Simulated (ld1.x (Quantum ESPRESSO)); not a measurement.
**Pseudopotential generation for Tb: PAW, PBE**

Aim: build the potential from the settings below, then test how well it stands in for the atom: other configurations, scattering, ghost states and the plane-wave cutoff that it needs.

Method: ld1.x (Quantum ESPRESSO) 7.5, PBE, scalar-relativistic.

## Step 1: Starting point

The settings as typed:

| Property | Result |
| --- | --- |
| element | terbium (Tb, Z = 65) |
| type | PAW |
| frozen core | [Kr] 4d10 |
| valence charge | 19 |
| reference configuration | 4f9 5s2 5p6 5d0 6s1.5 6p0 (charge +0.5) |
| partial waves | 5s (bound): rcut 2.05, rcutus 2.35 bohr; 6s (bound): rcut 2.05, rcutus 2.35 bohr; 5p (bound): rcut 2.05, rcutus 2.60 bohr; 6p (bound, empty): rcut 2.05, rcutus 2.60 bohr; 5d (bound, empty): rcut 2.35, rcutus 2.90 bohr; 5d channel at 3.5 Ry: rcut 2.35, rcutus 2.90 bohr; 4f (bound): rcut 0.90, rcutus 1.25 bohr; 4f channel at 0.35 Ry: rcut 0.90, rcutus 1.25 bohr |
| local potential | all-electron potential smoothed inside 1.10 bohr (lloc = -1) |
| core correction | Bessel-smoothed model core inside 1.05 bohr |
| augmentation charge | PSQ, radius 0.85 bohr |

An earlier all-electron run gives the scale for the radii.

All-electron outer shells of the reference configuration (PBE, scalar-relativistic, ld1.x):

| shell | level (eV) | outermost node (bohr) | outermost maximum (bohr) |
| --- | --- | --- | --- |
| 4p | -283.38 | 0.28 | 0.53 |
| 4d | -149.94 | 0.26 | 0.55 |
| 5s | -50.54 | 0.64 | 1.18 |
| 5p | -27.88 | 0.69 | 1.35 |
| 6s | -6.14 | 1.60 | 3.41 |
| 4f | -6.05 | – | 0.56 |
| 5d | -3.99 | 0.78 | 2.07 |
| 6p | -3.19 | 1.94 | 4.48 |

## Step 2: The generation run

Contents of Tb.in:

```
 &input
   title='Tb', zed=65., rel=1, dft='PBE', iswitch=3,
   config='[Xe] 4f9 5d0 6s1.5 6p0',
   nld=4, rlderiv=3.15, eminld=-6.0, emaxld=5.0, deld=0.02
 /
 &inputp
   pseudotype=3, lpaw=.true., tm=.true., lloc=-1, rcloc=1.10,
   nlcc=.true., new_core_ps=.true., rcore=1.05,
   which_augfun='PSQ', rmatch_augfun=0.85,
   file_pseudopw='Tb.UPF', file_wfcaegen='ae.wfc', file_wfcncgen='nc.wfc', file_beta='beta', file_chi='chi', file_wfcusgen='us.wfc'
 /
8
5S  1  0   2.00   0.00  2.05  2.35  0.0
6S  2  0   1.50   0.00  2.05  2.35  0.0
5P  2  1   6.00   0.00  2.05  2.60  0.0
6P  3  1   0.00   0.00  2.05  2.60  0.0
5D  3  2   0.00   0.00  2.35  2.90  0.0
5D  3  2   0.00   3.50  2.35  2.90  0.0
4F  4  3   9.00   0.00  0.90  1.25  0.0
4F  4  3   0.00   0.35  0.90  1.25  0.0
 &test
   configts(1)='4f9 5s2 5p6 5d0 6s1.5 6p0'
 /
```

Run with:

```sh
ld1.x < Tb.in > Tb.out
```

The output, Tb.out (without the banner and most projector matrices):

```text
     Program LD1 v.7.5
     --------------------------- All-electron run ----------------------------

     Tb
     scalar relativistic calculation

     atomic number is 65.00
     dft =PBE   lsd =0 sic =0 latt =0  beta=0.20 tr2=1.0E-14
     Exchange-correlation= PBE
                           (   1   4   3   4   0   0   0)
     mesh =1263 r(mesh) =  99.54529 a.u. xmin = -7.00 dx = 0.01250
     1 Ry =  13.60569312 eV, c = 137.03599908

     n l     nl                  e(Ry)          e(Ha)          e(eV)
     1 0     1S 1( 2.00)     -3812.0288     -1906.0144    -51865.2939
     2 0     2S 1( 2.00)      -632.0929      -316.0465     -8600.0625
     2 1     2P 1( 6.00)      -561.6507      -280.8253     -7641.6466
     3 0     3S 1( 2.00)      -140.3661       -70.1831     -1909.7781
     3 1     3P 1( 6.00)      -118.6462       -59.3231     -1614.2640
     4 0     4S 1( 2.00)       -27.9770       -13.9885      -380.6464
     4 1     4P 1( 6.00)       -20.8280       -10.4140      -283.3797
     3 2     3D 1(10.00)       -90.3654       -45.1827     -1229.4836
     5 0     5S 1( 2.00)        -3.7144        -1.8572       -50.5372
     5 1     5P 1( 6.00)        -2.0491        -1.0245       -27.8789
     4 2     4D 1(10.00)       -11.0201        -5.5101      -149.9361
     4 3     4F 1( 9.00)        -0.4449        -0.2224        -6.0530
     5 2     5D 1( 0.00)        -0.2931        -0.1465        -3.9874
     6 0     6S 1( 1.50)        -0.4511        -0.2256        -6.1381
     6 1     6P 1( 0.00)        -0.2347        -0.1174        -3.1939

     final scf error:  9.4E-15 reached in  34 iterations

     Etot =  -23417.709843 Ry,  -11708.854922 Ha, -318614.173770 eV

     Ekin =   25206.805689 Ry,   12603.402844 Ha,  342956.062813 eV
     Encl =  -57217.857676 Ry,  -28608.928838 Ha, -778488.612689 eV
     Eh   =    9104.950731 Ry,    4552.475365 Ha,  123879.165542 eV
     Exc  =    -511.608587 Ry,    -255.804294 Ha,   -6960.789436 eV

     normalization and overlap integrals

     s(1S/1S) =  1.000000  <r> =   0.0215  <r2> =    0.0006  r(max) =   0.0136
     s(2S/2S) =  1.000000  <r> =   0.0915  <r2> =    0.0099  r(max) =   0.0772
     s(2P/2P) =  1.000000  <r> =   0.0809  <r2> =    0.0080  r(max) =   0.0632
     s(3S/3S) =  1.000000  <r> =   0.2393  <r2> =    0.0655  r(max) =   0.2205
     s(3P/3P) =  1.000000  <r> =   0.2381  <r2> =    0.0657  r(max) =   0.2150
     s(4S/4S) =  1.000000  <r> =   0.5414  <r2> =    0.3309  r(max) =   0.5031
     s(4P/4P) =  1.000000  <r> =   0.5736  <r2> =    0.3743  r(max) =   0.5289
     s(3D/3D) =  1.000000  <r> =   0.2165  <r2> =    0.0551  r(max) =   0.1761
     s(5S/5S) =  1.000000  <r> =   1.3267  <r2> =    1.9826  r(max) =   1.1772
     s(5P/5P) =  1.000000  <r> =   1.5718  <r2> =    2.8157  r(max) =   1.3507
     s(4D/4D) =  1.000000  <r> =   0.6238  <r2> =    0.4518  r(max) =   0.5491
     s(4F/4F) =  1.000000  <r> =   0.9064  <r2> =    1.1447  r(max) =   0.5561
     s(5D/5D) =  1.000000  <r> =   3.0447  <r2> =   11.4657  r(max) =   2.0660
     s(6S/6S) =  1.000000  <r> =   3.9450  <r2> =   17.6042  r(max) =   3.4063
     s(6P/6P) =  1.000000  <r> =   5.2872  <r2> =   31.7224  r(max) =   4.4844

     ------------------------ End of All-electron run ------------------------

     --------------------- Generating PAW atomic setup --------------------

      Generating local potential from pseudized AE potential:
      Matching radius rcloc =   1.1000

      Local pseudo, rcloc= 1.106 Estimated cut-off energy=    20.19 Ry

      Computing core charge for nlcc:

       r > 1.05 : true rho core
      Core charge pseudized with two Bessel functions
      Integrated core pseudo-charge :  15.46
      Wfc-us  5S rcutus= 2.341  Estimated cut-off energy=    10.29 Ry
      Wfc-us  6S rcutus= 2.341  Estimated cut-off energy=    20.95 Ry
      Wfc-us  5P rcutus= 2.587  Estimated cut-off energy=    12.81 Ry
      Wfc-us  6P rcutus= 2.587  Estimated cut-off energy=    23.89 Ry
      Wfc-us  5D rcutus= 2.932  Estimated cut-off energy=    13.21 Ry
      Wfc-us  5D rcutus= 2.932  Estimated cut-off energy=    14.10 Ry
      Wfc-us  4F rcutus= 1.253  Estimated cut-off energy=   100.70 Ry
      Wfc-us  4F rcutus= 1.253  Estimated cut-off energy=   110.80 Ry

     Required augmentation: PSQ   radius:    0.850000

     Q pseudized with Bessel functions
     Expected ecutrho=     857.3179 due to l1=  2   l2=  3

     Estimated PAW energy = -728.290065 Ryd

     The PAW screened D coefficients
    12.00833     9.12908     0.00000     0.00000     0.00000     0.00000
     0.00000     0.00000
     9.12908     6.25316     0.00000     0.00000     0.00000     0.00000
     0.00000     0.00000
     0.00000     0.00000     1.14918     1.78069     0.00000     0.00000
     0.00000     0.00000
     0.00000     0.00000     1.78069     1.32154     0.00000     0.00000
     0.00000     0.00000
     0.00000     0.00000     0.00000     0.00000     0.08327     0.08166
     0.00000     0.00000
     0.00000     0.00000     0.00000     0.00000     0.08166     0.50975
     0.00000     0.00000
     0.00000     0.00000     0.00000     0.00000     0.00000     0.00000
    -2.22270    -1.16481
     0.00000     0.00000     0.00000     0.00000     0.00000     0.00000
    -1.16481    -0.59651

     The PAW descreened D coefficients (US)
     5.02648     0.83456     0.00000     0.00000     0.00000     0.00000
     0.00000     0.00000
     0.83456    -0.54765     0.00000     0.00000     0.00000     0.00000
     0.00000     0.00000
     0.00000     0.00000     4.00241     0.45065     0.00000     0.00000
     0.00000     0.00000
     0.00000     0.00000     0.45065    -0.58619     0.00000     0.00000
     0.00000     0.00000
     0.00000     0.00000     0.00000     0.00000     1.05129     2.26284
     0.00000     0.00000
     0.00000     0.00000     0.00000     0.00000     2.26284     2.29415
     0.00000     0.00000
     0.00000     0.00000     0.00000     0.00000     0.00000     0.00000
    13.37989     8.25789
     0.00000     0.00000     0.00000     0.00000     0.00000     0.00000
     8.25789     5.09488

     ------------------- End of pseudopotential generation -------------------

     [... the all-electron block is printed once more ...]


     Computing logarithmic derivative in   3.14050
     Computing logarithmic derivative in   3.14050
     Computing the partial wave expansion
     R is outside the sphere for l=    0 j= 0.00
     R is outside the sphere for l=    0 j= 0.00
     R is outside the sphere for l=    1 j= 0.00
     R is outside the sphere for l=    1 j= 0.00
     R is outside the sphere for l=    2 j= 0.00
     R is outside the sphere for l=    2 j= 0.00
     R is outside the sphere for l=    3 j= 0.00
     R is outside the sphere for l=    3 j= 0.00

     ---------------------- Testing the pseudopotential ----------------------

     Tb
     scalar relativistic calculation

     atomic number is 65.00   valence charge is 19.00
     dft = SLA  PW   PBX  PBC   lsd =0 sic =0 latt =0  beta=0.20 tr2=1.0E-14
     mesh =1263 r(mesh) =  99.54529 xmin = -7.00 dx = 0.01250

     n l     nl             e AE (Ry)        e PS (Ry)    De AE-PS (Ry)
     4 3     4F   1( 9.00)       -0.44488       -0.44492        0.00004
     1 0     5S   1( 2.00)       -3.71441       -3.71445        0.00004
     2 1     5P   1( 6.00)       -2.04906       -2.04910        0.00004
     3 2     5D   1( 0.00)       -0.29307       -0.29309        0.00002
     2 0     6S   1( 1.50)       -0.45114       -0.45116        0.00002
     3 1     6P   1( 0.00)       -0.23475       -0.23476        0.00001

     eps = 8.3E-15  iter =  7

     Etot =  -23417.709843 Ry,  -11708.854922 Ha, -318614.173770 eV
     Etotps =  -728.290037 Ry,    -364.145019 Ha,   -9908.890751 eV

     Ekin =     492.668084 Ry,     246.334042 Ha,    6703.090767 eV
     Encl =    -949.638412 Ry,    -474.819206 Ha,  -12920.488810 eV
     Ehrt =     240.288858 Ry,     120.144429 Ha,    3269.296464 eV
     Ecxc =    -511.608568 Ry,    -255.804284 Ha,   -6960.789172 eV
     (Ecc =     -43.375412 Ry,     -21.687706 Ha,    -590.152548 eV)

     ---------------------- End of pseudopotential test ----------------------
```

Wall time 3.4 s (1 thread of Neoverse-V1, shared host). (Generation and the later configuration tests together.)

Partial waves on a coarse radial grid (AE all-electron, PS pseudo):

```
r (bohr)    6s AE    6s PS   4f AE   4f PS
   0.145   0.0887   0.2058  0.2042  0.0033
   0.290  -0.0367   0.3894  0.7078  0.0458
   0.435  -0.1611   0.5320  1.0058  0.1826
   0.580  -0.0535   0.6205  1.0644  0.4103
   0.725   0.1104   0.6494  0.9985  0.6414
   0.870   0.2241   0.6211  0.8896  0.7691
   1.015   0.2649   0.5445  0.7755  0.7591
   1.160   0.2445   0.4330  0.6703  0.6705
   1.305   0.1829   0.3020  0.5778  0.5778
   1.450   0.0978   0.1659  0.4980  0.4980
   1.595   0.0030   0.0363  0.4299  0.4299
   1.740  -0.0924  -0.0799  0.3719  0.3719
   1.885  -0.1824  -0.1798  0.3228  0.3228
   2.030  -0.2639  -0.2641  0.2810  0.2810
   2.175  -0.3351  -0.3354  0.2454  0.2454
   2.320  -0.3958  -0.3958  0.2151  0.2151
   2.465  -0.4460  -0.4460  0.1892  0.1892
   2.610  -0.4864  -0.4864  0.1670  0.1670
   2.755  -0.5179  -0.5179  0.1478  0.1478
   2.900  -0.5412  -0.5412  0.1312  0.1312
   3.045  -0.5575  -0.5575  0.1169  0.1169
   3.190  -0.5675  -0.5675  0.1044  0.1044
   3.335  -0.5720  -0.5720  0.0935  0.0935
   3.480  -0.5717  -0.5717  0.0839  0.0839
   3.625  -0.5674  -0.5674  0.0754  0.0754
   3.770  -0.5594  -0.5594  0.0679  0.0679
```

(Part 1 of 2 ends here.)
